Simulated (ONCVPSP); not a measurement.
# How the qcut of the d channel shapes an ONCV potential for Xe, part 3 of 3

One potential is built and tested. Then the qcut of the d channel is changed, to learn what it costs or gains.

ONCVPSP 4.0.1; first potential PBE, fully relativistic. Step numbers count through all parts.

## Step 7: Now with qcut of the d channel (1/bohr) = 6.8

Contents of Xe.dat:

```
# ATOM AND REFERENCE CONFIGURATION
# atsym  z   nc   nv     iexc    psfile
  Xe 54.00    9    2        4      upf
#
#   n    l    f
    1    0    2.00
    2    0    2.00
    2    1    6.00
    3    0    2.00
    3    1    6.00
    3    2   10.00
    4    0    2.00
    4    1    6.00
    4    2   10.00
    5    0    2.00
    5    1    6.00
#
# PSEUDOPOTENTIAL AND OPTIMIZATION
# lmax
    2
#
#   l,   rc,      ep,       ncon, nbas, qcut
    0    1.40    0.00    4    7    4.50
    1    2.00    0.00    3    6    3.50
    2    1.80    0.29    4    7    6.80
#
# LOCAL POTENTIAL
# lloc, lpopt,  rc(5),   dvloc0
    4    5    1.30    4.00
#
# VANDERBILT-KLEINMAN-BYLANDER PROJECTORs
# l, nproj, debl
    0    3    2.90
    1    3    2.70
    2    2    1.70
#
# MODEL CORE CHARGE
# icmod, fcfact, rcfact
    2    0.60    1.05
#
# LOG DERIVATIVE ANALYSIS
# epsh1, epsh2, depsh
   -2.00    5.00    0.02
#
# OUTPUT GRID
# rlmax, drl
    6.00    0.01
#
# TEST CONFIGURATIONS
# ncnf
    4
# nvcnf
#   n    l    f
    2
    5    0    2.00
    5    1    5.00
#
    2
    5    0    2.00
    5    1    4.00
#
    2
    5    0    2.00
    5    1    3.00
#
    2
    5    0    2.00
    5    1    5.50
#
```

On the command line:

```bash
$ oncvpspr.x < Xe.dat > Xe.out
```

Output in Xe.out (without the consistency checks and plot data):

```text
ONCVPSP  (Optimized Norm-Conservinng Vanderbilt PSeudopotential)
relativistic version 4.0.1

[... all-electron levels as in step 2 ...]

Begin loop to  construct optimized pseudo wave functions
and semi-local pseudopoentials for all angular momenta

   Wellstate for l =  0  n =  7 kap= -1
     eigenvalue =   2.1755
     asymptotic potential =   2.6755
     half-point radius =  3.6204

   Wellstate for l =  0  n =  8 kap= -1
     eigenvalue =   5.0755
     asymptotic potential =   5.5755
     half-point radius =  3.2758

Calculating optimized projector #   1

 for l=   0

    Fraction of norm inside rc  0.221335
    Optimizing pswf for qcut=   4.51 a_B^-1,  ecut=  10.17 Ha
    Residual kinetic energy error=  1.13D-02 Ha

    Energy error per electron        Cutoff
         Ha          eV             Ha
         0.01000     0.27211       12.97
         0.00100     0.02721       57.56
         0.00010     0.00272       71.44

Calculating optimized projector #   2

 for l=   0

    Fraction of norm inside rc  0.073179
    Optimizing pswf for qcut=   4.51 a_B^-1,  ecut=  10.17 Ha
    Residual kinetic energy error=  3.55D-03 Ha

    Energy error per electron        Cutoff
         Ha          eV             Ha
         0.01000     0.27211        8.99
         0.00100     0.02721       11.57
         0.00010     0.00272       36.16
         0.00001     0.00027       90.21

Calculating optimized projector #   3

 for l=   0

    Fraction of norm inside rc  0.056119
    Optimizing pswf for qcut=   4.51 a_B^-1,  ecut=  10.17 Ha
    Residual kinetic energy error=  5.95D-02 Ha

    Energy error per electron        Cutoff
         Ha          eV             Ha
         0.01000     0.27211       12.06
         0.00100     0.02721       24.32
         0.00010     0.00272       61.66
         0.00001     0.00027      115.07

   Wellstate for l =  1  n =  7 kap= -2
     eigenvalue =   2.4114
     asymptotic potential =   2.9114
     half-point radius =  3.8231

   Wellstate for l =  1  n =  8 kap= -2
     eigenvalue =   5.1114
     asymptotic potential =   5.6114
     half-point radius =  3.5618

Calculating optimized projector #   1

 for l=   1

    Fraction of norm inside rc  0.389228
    Optimizing pswf for qcut=   3.50 a_B^-1,  ecut=   6.14 Ha
    Residual kinetic energy error=  2.67D-03 Ha

    Energy error per electron        Cutoff
         Ha          eV             Ha
         0.01000     0.27211        2.66
         0.00100     0.02721       12.49
         0.00010     0.00272       28.07
         0.00001     0.00027       56.84

Calculating optimized projector #   2

 for l=   1

    Fraction of norm inside rc  0.116010
    Optimizing pswf for qcut=   3.50 a_B^-1,  ecut=   6.14 Ha
    Residual kinetic energy error=  2.93D-02 Ha

    Energy error per electron        Cutoff
         Ha          eV             Ha
         0.01000     0.27211        7.62
         0.00100     0.02721       17.75
         0.00010     0.00272       32.86
         0.00001     0.00027       39.55

Calculating optimized projector #   3

 for l=   1

    Fraction of norm inside rc  0.113135
    Optimizing pswf for qcut=   3.50 a_B^-1,  ecut=   6.14 Ha
    Residual kinetic energy error=  1.19D-01 Ha

    Energy error per electron        Cutoff
         Ha          eV             Ha
         0.01000     0.27211       13.98
         0.00100     0.02721       35.59
         0.00010     0.00272       57.89
         0.00001     0.00027       98.73

   Wellstate for l =  1  n =  7 kap=  1
     eigenvalue =   2.3661

   Wellstate for l =  1  n =  8 kap=  1
     eigenvalue =   5.0783

Calculating optimized projector #   1

 for l=   1

    Fraction of norm inside rc  0.442884
    Optimizing pswf for qcut=   3.50 a_B^-1,  ecut=   6.14 Ha
    Residual kinetic energy error=  2.66D-03 Ha

    Energy error per electron        Cutoff
         Ha          eV             Ha
         0.01000     0.27211        2.70
         0.00100     0.02721       13.15
         0.00010     0.00272       29.33
         0.00001     0.00027       59.04

Calculating optimized projector #   2

 for l=   1

    Fraction of norm inside rc  0.117695
    Optimizing pswf for qcut=   3.50 a_B^-1,  ecut=   6.14 Ha
    Residual kinetic energy error=  2.59D-02 Ha

    Energy error per electron        Cutoff
         Ha          eV             Ha
         0.01000     0.27211        7.63
         0.00100     0.02721       18.68
         0.00010     0.00272       33.98
         0.00001     0.00027       40.20

Calculating optimized projector #   3

 for l=   1

    Fraction of norm inside rc  0.121089
    Optimizing pswf for qcut=   3.50 a_B^-1,  ecut=   6.14 Ha
    Residual kinetic energy error=  1.26D-01 Ha

    Energy error per electron        Cutoff
         Ha          eV             Ha
         0.01000     0.27211       12.20
         0.00100     0.02721       31.18
         0.00010     0.00272       54.30
         0.00001     0.00027       92.97

   Wellstate for l =  2  n =  5 kap= -3
     eigenvalue =   0.2900
     asymptotic potential =   0.7900
     half-point radius =  4.1931

   Wellstate for l =  2  n =  6 kap= -3
     eigenvalue =   1.9900
     asymptotic potential =   2.4900
     half-point radius =  3.3118

Calculating optimized projector #   1

 for l=   2

    Fraction of norm inside rc  0.106903
    Optimizing pswf for qcut=   6.81 a_B^-1,  ecut=  23.16 Ha
    Residual kinetic energy error=  4.53D-04 Ha

    Energy error per electron        Cutoff
         Ha          eV             Ha
         0.01000     0.27211       16.06
         0.00100     0.02721       21.34
         0.00010     0.00272       47.46
         0.00001     0.00027       66.73

Calculating optimized projector #   2

 for l=   2

    Fraction of norm inside rc  0.204085
    Optimizing pswf for qcut=   6.81 a_B^-1,  ecut=  23.16 Ha
    Residual kinetic energy error=  3.85D-03 Ha

    Energy error per electron        Cutoff
         Ha          eV             Ha
         0.01000     0.27211       17.72
         0.00100     0.02721       55.52
         0.00010     0.00272       72.90
         0.00001     0.00027       97.46

   Wellstate for l =  2  n =  5 kap=  2
     eigenvalue =   0.2900

   Wellstate for l =  2  n =  6 kap=  2
     eigenvalue =   1.9842

Calculating optimized projector #   1

 for l=   2

    Fraction of norm inside rc  0.110892
    Optimizing pswf for qcut=   6.81 a_B^-1,  ecut=  23.16 Ha
    Residual kinetic energy error=  4.01D-04 Ha

    Energy error per electron        Cutoff
         Ha          eV             Ha
         0.01000     0.27211       15.68
         0.00100     0.02721       21.09
         0.00010     0.00272       46.68
         0.00001     0.00027       60.53

Calculating optimized projector #   2

 for l=   2

    Fraction of norm inside rc  0.207813
    Optimizing pswf for qcut=   6.81 a_B^-1,  ecut=  23.16 Ha
    Residual kinetic energy error=  4.16D-03 Ha

    Energy error per electron        Cutoff
         Ha          eV             Ha
         0.01000     0.27211       18.60
         0.00100     0.02721       56.10
         0.00010     0.00272       72.98
         0.00001     0.00027       97.45

Construct Vanderbilt / Kleinmman-Bylander projectors

B matrix Hermiticity error, ll=  0  kap= -1
   1   2   -2.5401D-04
   1   3    5.2268D-04
   2   3    1.7744D-04

  Orthonormal projector coefficients -1.2326E+01  1.0350E+01  5.1892E+00

B matrix Hermiticity error, ll=  1  kap= -2
   1   2   -2.0494D-04
   1   3    3.2328D-04
   2   3    1.8894D-04

  Orthonormal projector coefficients  8.6192E+00  3.2148E+00  7.8014E-01

B matrix Hermiticity error, ll=  1  kap=  1
   1   2   -2.1897D-04
   1   3    3.4198D-04
   2   3    1.9700D-04

  Orthonormal projector coefficients  8.3349E+00  3.3648E+00  9.4235E-01

B matrix Hermiticity error, ll=  2  kap= -3
   1   2    1.1098D-04

  Orthonormal projector coefficients -8.8381E+00  2.1587E+00

B matrix Hermiticity error, ll=  2  kap=  2
   1   2    1.1227D-04

  Orthonormal projector coefficients -8.9864E+00  2.1009E+00

 Orthonormal scalar projector coefficients, l =  1
  8.4820E+00  3.2284E+00  8.3303E-01  7.7893E-02  1.9793E-03  8.5336E-05

 Orthonormal spin-orbit projector coefficients, l =  1
 -1.0385E+00  9.1105E-01  1.9846E-01 -1.2289E-01  3.6082E-02 -2.8838E-03

 Orthonormal scalar projector coefficients, l =  2
 -8.8964E+00  2.1355E+00 -8.9036E-04  1.4461E-05

 Orthonormal spin-orbit projector coefficients, l =  2
  1.1158E-01 -5.3875E-02  2.5448E-02 -7.1062E-04

Model core correction analysis
  based on d2Exc/dn_idn_j

d2excae - all-electron derivatives

   -1.919523D-02   -1.508139D-02
   -1.508149D-02   -1.480767D-02

d2excps - pseudofunction derivatives with no core correction

   -3.048265D-02   -2.250643D-02
   -2.250755D-02   -2.083344D-02

rms 2nd derivative error    8.276372E-03

amplitude prefactor, scale prefactor
   19.8792    1.0777

d2excps - pseudofunction derivatives with core correction

   -2.426858D-02   -1.949905D-02
   -1.949918D-02   -1.963657D-02

rms 2nd derivative error    4.692780E-03

Pseudoatom total energy  -15.735889

Diagnostic tests using Vanderbilt-Kleinman-Bylander pseudopotentials
  relativistic with J = L +/- 1/2 projectors

   l  kap   rcore       rmatch      e in        delta e    norm test   slope test

   0  -1   1.4026516   1.4452391  -0.7245305   0.0000035   1.0000752   1.0000473
run_diag_r: lschvkbbe ERROR   2   0  -1  60  2.17546953E+00  1.90792258E+00
   0  -1   1.4026516   1.4452391   2.1754695  -0.2675470   0.1414262   0.1711621
run_diag_r: lschvkbbe ERROR   3   0  -1  60  5.07546952E+00  4.51792257E+00
   0  -1   1.4026516   1.4452391   5.0754695  -0.5575470   0.0708548   0.3239259

   1  -2   2.0083003   2.0692766  -0.2886490   0.0000434   1.0000708   1.0008785
   1   1   2.0083003   2.0692766  -0.3338970   0.0000552   1.0000778   1.0005329
   1  -2   2.0083003   2.0692766   2.4113510  -0.0000355   1.0003018   1.0003018
   1   1   2.0083003   2.0692766   2.3783319  -0.0000168   1.0002821   1.0002821
   1  -2   2.0083003   2.0692766   5.1113510   0.0005273   1.0002249   1.0002249
   1   1   2.0083003   2.0692766   5.0762021   0.0004508   1.0002722   1.0002722

   2  -3   1.8032876   1.8580393   0.2900000   0.0000154   1.0002890   1.0002890
   2   2   1.8032876   1.8580393   0.2841948   0.0000216   1.0002841   1.0002841
run_diag_r: lschvkbbe ERROR   2   2  -3  60  1.99000000E+00  1.74100000E+00
   2  -3   1.8032876   1.8580393   1.9900000  -0.2490000   0.0802695   0.1232339
run_diag_r: lschvkbbe ERROR   2   2   2  60  1.97949452E+00  1.73154507E+00
   2   2   1.8032876   1.8580393   1.9794945  -0.2479495   0.1000982   0.1513698

Diagnostic tests using Vanderbilt-Kleinman-Bylander pseudopotentials
  relativistic with scalar and spin-orbit non-local projectors

   l  kap   rcore       rmatch      e in        delta e    norm test   slope test

   0  -1   1.4026516   1.4452391  -0.7245305   0.0000035   1.0000752   1.0000473
run_diag_r: lschvkbbe ERROR   2   0  -1  60  2.17546953E+00  1.90792258E+00
   0  -1   1.4026516   1.4452391   2.1754695  -0.2675470   0.1414262   0.1711621
run_diag_r: lschvkbbe ERROR   3   0  -1  60  5.07546952E+00  4.51792257E+00
   0  -1   1.4026516   1.4452391   5.0754695  -0.5575470   0.0708548   0.3239259

   1  -2   2.0083003   2.0692766  -0.2886490  -0.0002037   0.9998935   0.9966374
   1   1   2.0083003   2.0692766  -0.3338970  -0.0002120   0.9999379   0.9981048
   1  -2   2.0083003   2.0692766   2.4113510  -0.0000520   1.0002571   1.0002571
   1   1   2.0083003   2.0692766   2.3783319  -0.0000185   1.0002689   1.0002689
   1  -2   2.0083003   2.0692766   5.1113510   0.0002462   1.0002854   1.0002854
   1   1   2.0083003   2.0692766   5.0762021   0.0001218   1.0003266   1.0003266

   2  -3   1.8032876   1.8580393   0.2900000   0.0000327   1.0002841   1.0002841
   2   2   1.8032876   1.8580393   0.2841948   0.0000404   1.0002800   1.0002800
run_diag_r: lschvkbbe ERROR   2   2  -3  60  1.99000000E+00  1.74100000E+00
   2  -3   1.8032876   1.8580393   1.9900000  -0.2490000   0.0803089   0.1232987
run_diag_r: lschvkbbe ERROR   2   2   2  60  1.97949452E+00  1.73154507E+00
   2   2   1.8032876   1.8580393   1.9794945  -0.2479495   0.1001370   0.1514334

Ghost test for J = L + 1/2

 Testing for bound ghosts
   n   l    E NL Schr. Eq   E Basis Diag.   E Cutoff

       0                       -7.307839    131.89  WARNING - GHOST(-)
   1   0       -0.724527       -0.713969    131.89

   2   1       -0.288606       -0.285351     54.85

       2                       -1.733947     78.34  WARNING - GHOST(-)

 Testing for highly-localized positive-energy ghosts
       l    <radius>/rc     E Basis Diag.   E Cutoff

       1        0.654640        9.174094     54.85  WARNING - GHOST(+)

Ghost test for J = L - 1/2

 Testing for bound ghosts
   n   l    E NL Schr. Eq   E Basis Diag.   E Cutoff

       0                       -7.307839    131.89  WARNING - GHOST(-)
   1   0       -0.724527       -0.713969    131.89

   2   1       -0.333842       -0.331721     54.85

       2                       -1.744191     78.34  WARNING - GHOST(-)

 Testing for highly-localized positive-energy ghosts
       l    <radius>/rc     E Basis Diag.   E Cutoff

       1        0.831678        9.816097     54.85  WARNING - GHOST(+)

Test configuration 0

   n   l kap    f        eae           eps        diff
   1   0  -1  2.0000-1262.23667601
   2   0  -1  2.0000 -196.37034701
   2   1  -2  4.0000 -172.55268427
   2   1   1  2.0000 -184.48281684
   3   0  -1  2.0000  -40.16636622
   3   1  -2  4.0000  -32.96151107
   3   1   1  2.0000  -35.22746554
   3   2  -3  6.0000  -23.79639509
   3   2   2  4.0000  -24.27524325
   4   0  -1  2.0000   -7.24849303
   4   1  -2  4.0000   -5.04871728
   4   1   1  2.0000   -5.50046266
   4   2  -3  6.0000   -2.15002090
   4   2   2  4.0000   -2.22295342
   5   0  -1  2.0000   -0.72453048   -0.72452702    3.46E-06
   5   1  -2  4.0000   -0.28864903   -0.28860561    4.34E-05
   5   1   1  2.0000   -0.33389696   -0.33384173    5.52E-05

    Total energies and differences
      AE_ref= -7.45027001E+03  AE_tst= -7.45027001E+03  dif=  0.00E+00
      PS_ref= -1.57358894E+01  PS_tst= -1.57358894E+01  dif= -2.13E-14
      PSP excitation error=  2.13E-14

Test configuration 1

   n   l kap    f        eae           eps        diff
   1   0  -1  2.0000-1262.61182363
   2   0  -1  2.0000 -196.74363987
   2   1  -2  4.0000 -172.92617038
   2   1   1  2.0000 -184.85639600
   3   0  -1  2.0000  -40.53856877
   3   1  -2  4.0000  -33.33371468
   3   1   1  2.0000  -35.59972911
   3   2  -3  6.0000  -24.16864571
   3   2   2  4.0000  -24.64751209
   4   0  -1  2.0000   -7.61854236
   4   1  -2  4.0000   -5.41846881
   4   1   1  2.0000   -5.87036246
   4   2  -3  6.0000   -2.51879872
   4   2   2  4.0000   -2.59183278
   5   0  -1  2.0000   -1.06749532   -1.06769298   -1.98E-04
   5   1  -2  3.3333   -0.60915790   -0.60915361    4.28E-06
   5   1   1  1.6667   -0.65991798   -0.65997798   -6.00E-05

    Total energies and differences
      AE_ref= -7.45027001E+03  AE_tst= -7.44980807E+03  dif=  4.62E-01
      PS_ref= -1.57358894E+01  PS_tst= -1.52739859E+01  dif=  4.62E-01
      PSP excitation error=  2.91E-05

Test configuration 2

   n   l kap    f        eae           eps        diff
   1   0  -1  2.0000-1263.03628753
   2   0  -1  2.0000 -197.16478100
   2   1  -2  4.0000 -173.34764640
   2   1   1  2.0000 -185.27803653
   3   0  -1  2.0000  -40.95772213
   3   1  -2  4.0000  -33.75286700
   3   1   1  2.0000  -36.01899328
   3   2  -3  6.0000  -24.58789443
   3   2   2  4.0000  -25.06679460
   4   0  -1  2.0000   -8.03368358
   4   1  -2  4.0000   -5.83302348
   4   1   1  2.0000   -6.28520502
   4   2  -3  6.0000   -2.93156796
   4   2   2  4.0000   -3.00478351
   5   0  -1  2.0000   -1.44321266   -1.44399497   -7.82E-04
   5   1  -2  2.6667   -0.96091934   -0.96119447   -2.75E-04
   5   1   1  1.3333   -1.01746851   -1.01797865   -5.10E-04

    Total energies and differences
      AE_ref= -7.45027001E+03  AE_tst= -7.44900746E+03  dif=  1.26E+00
      PS_ref= -1.57358894E+01  PS_tst= -1.44732147E+01  dif=  1.26E+00
      PSP excitation error= -1.24E-04

Test configuration 3

   n   l kap    f        eae           eps        diff
   1   0  -1  2.0000-1263.50341928
   2   0  -1  2.0000 -197.62695363
   2   1  -2  4.0000 -173.81031007
   2   1   1  2.0000 -185.74094414
   3   0  -1  2.0000  -41.41689152
   3   1  -2  4.0000  -34.21203240
   3   1   1  2.0000  -36.47832954
   3   2  -3  6.0000  -25.04721461
   3   2   2  4.0000  -25.52616623
   4   0  -1  2.0000   -8.48673748
   4   1  -2  4.0000   -6.28515592
   4   1   1  2.0000   -6.73778645
   4   2  -3  6.0000   -3.38101460
   4   2   2  4.0000   -3.45449893
   5   0  -1  2.0000   -1.84485963   -1.84686590   -2.01E-03
   5   1  -2  2.0000   -1.33766861   -1.33871542   -1.05E-03
   5   1   1  1.0000   -1.40027040   -1.40185091   -1.58E-03

    Total energies and differences
      AE_ref= -7.45027001E+03  AE_tst= -7.44784020E+03  dif=  2.43E+00
      PS_ref= -1.57358894E+01  PS_tst= -1.33052256E+01  dif=  2.43E+00
      PSP excitation error= -8.54E-04

Test configuration 4

   n   l kap    f        eae           eps        diff
   1   0  -1  2.0000-1262.41749914
   2   0  -1  2.0000 -196.55041408
   2   1  -2  4.0000 -172.73283126
   2   1   1  2.0000 -184.66300199
   3   0  -1  2.0000  -40.34599212
   3   1  -2  4.0000  -33.14113770
   3   1   1  2.0000  -35.40711615
   3   2  -3  6.0000  -23.97603965
   3   2   2  4.0000  -24.45489513
   4   0  -1  2.0000   -7.42725735
   4   1  -2  4.0000   -5.22736565
   4   1   1  2.0000   -5.67916918
   4   2  -3  6.0000   -2.32827729
   4   2   2  4.0000   -2.40125115
   5   0  -1  2.0000   -0.89132676   -0.89138922   -6.25E-05
   5   1  -2  3.6667   -0.44446195   -0.44442004    4.19E-05
   5   1   1  1.8333   -0.49242955   -0.49240410    2.55E-05

    Total energies and differences
      AE_ref= -7.45027001E+03  AE_tst= -7.45007936E+03  dif=  1.91E-01
      PS_ref= -1.57358894E+01  PS_tst= -1.55452668E+01  dif=  1.91E-01
      PSP excitation error=  2.22E-05
```

It took 7.5 s on 1 thread, shared host.

Excitation and ionisation energies from 5s2 5p6, with the error of the potential.

```csv
valence configuration,charge,ΔE all-electron (eV),error AE − PS (meV)
5s2 5p5,+1,12.570,+0.8
5s2 5p4,+2,34.356,-3.4
5s2 5p3,+3,66.118,-23
5s2 5p5.5,+0.5,5.188,+0.6
```

Compared with the first run, the loose cutoff stays at 58 Ha, the largest test error stays at -23 meV and a bound ghost remains (s, d5/2, d3/2).

## Step 8: Results

What follows sums up all 3 parts.

Cutoffs, loose and tight: the cutoffs (Ha) at which the residual kinetic energy of the hardest occupied pseudo-wave falls to 1 and 0.1 mHa per electron; empty and scattering waves don't count. The number of plane waves in a given cell goes as the cutoff to the power 3/2; it is given for the loose cutoff, relative to the first potential. Test errors are all-electron less pseudo. The phase difference is the largest within 0.5 Ha of zero, over the channels with partial waves. A dash means not determined. The table holds 8 more runs of the series, not printed above.

```tsv
qcut of the d channel (1/bohr)	outcome	cutoff, loose	cutoff, tight	plane waves, relative	bound ghosts	largest test error (meV)	phase difference near zero (rad)	swept channel's first wave, loose cutoff
3.5	generated	58 Ha	71 Ha	1.00	s, d5/2, d3/2	-23	0.008	49 Ha
3.9	generated	58 Ha	71 Ha	1.00	s, d5/2, d3/2	-23	0.008	49 Ha
4.7	generated	58 Ha	71 Ha	1.00	s, d5/2, d3/2	-23	0.007	48 Ha
5.1	generated	58 Ha	71 Ha	1.00	s, d5/2, d3/2	-23	0.007	46 Ha
5.8 (first)	generated	58 Ha	71 Ha	1.00	s, d5/2, d3/2	-23	0.005	39 Ha
5.9	generated	58 Ha	71 Ha	1.00	s, d5/2, d3/2	-23	0.005	32 Ha
6.4	generated	58 Ha	71 Ha	1.00	s, d5/2, d3/2	-23	0.004	21 Ha
6.8	generated	58 Ha	71 Ha	1.00	s, d5/2, d3/2	-23	0.003	21 Ha
7.7	failed: ERROR pspot: first pseudo wave function has node, program will stop	–	–	–	–	–	–	–
8	failed: ERROR pspot: first pseudo wave function has node, program will stop	–	–	–	–	–	–	–
8.8	failed: ERROR pspot: first pseudo wave function has node, program will stop	–	–	–	–	–	–	–
```

In words: Over this range the loose cutoff stays at 58 Ha. As the qcut of the d channel grows from 3.5 to 6.8, the cutoff of the swept channel's first wave falls from 49 Ha to 21 Ha. Over this range the largest test error stays at 23 meV. The d channel is empty in the reference atom, so the loose and tight cutoffs don't see it. Every potential shown has a bound ghost; this setting does not remove it. Generation fails at 7.7, 8, 8.8.

The first potential by itself. It has a bound ghost (s, d5/2, d3/2), a state that the atom doesn't have, and that rules the file out. By total energies transferability is good: the largest error is 23 meV on 66.1 eV, for 5s2 5p3. Atomic tests can pass in spite of a ghost, since they solve only for the levels asked.
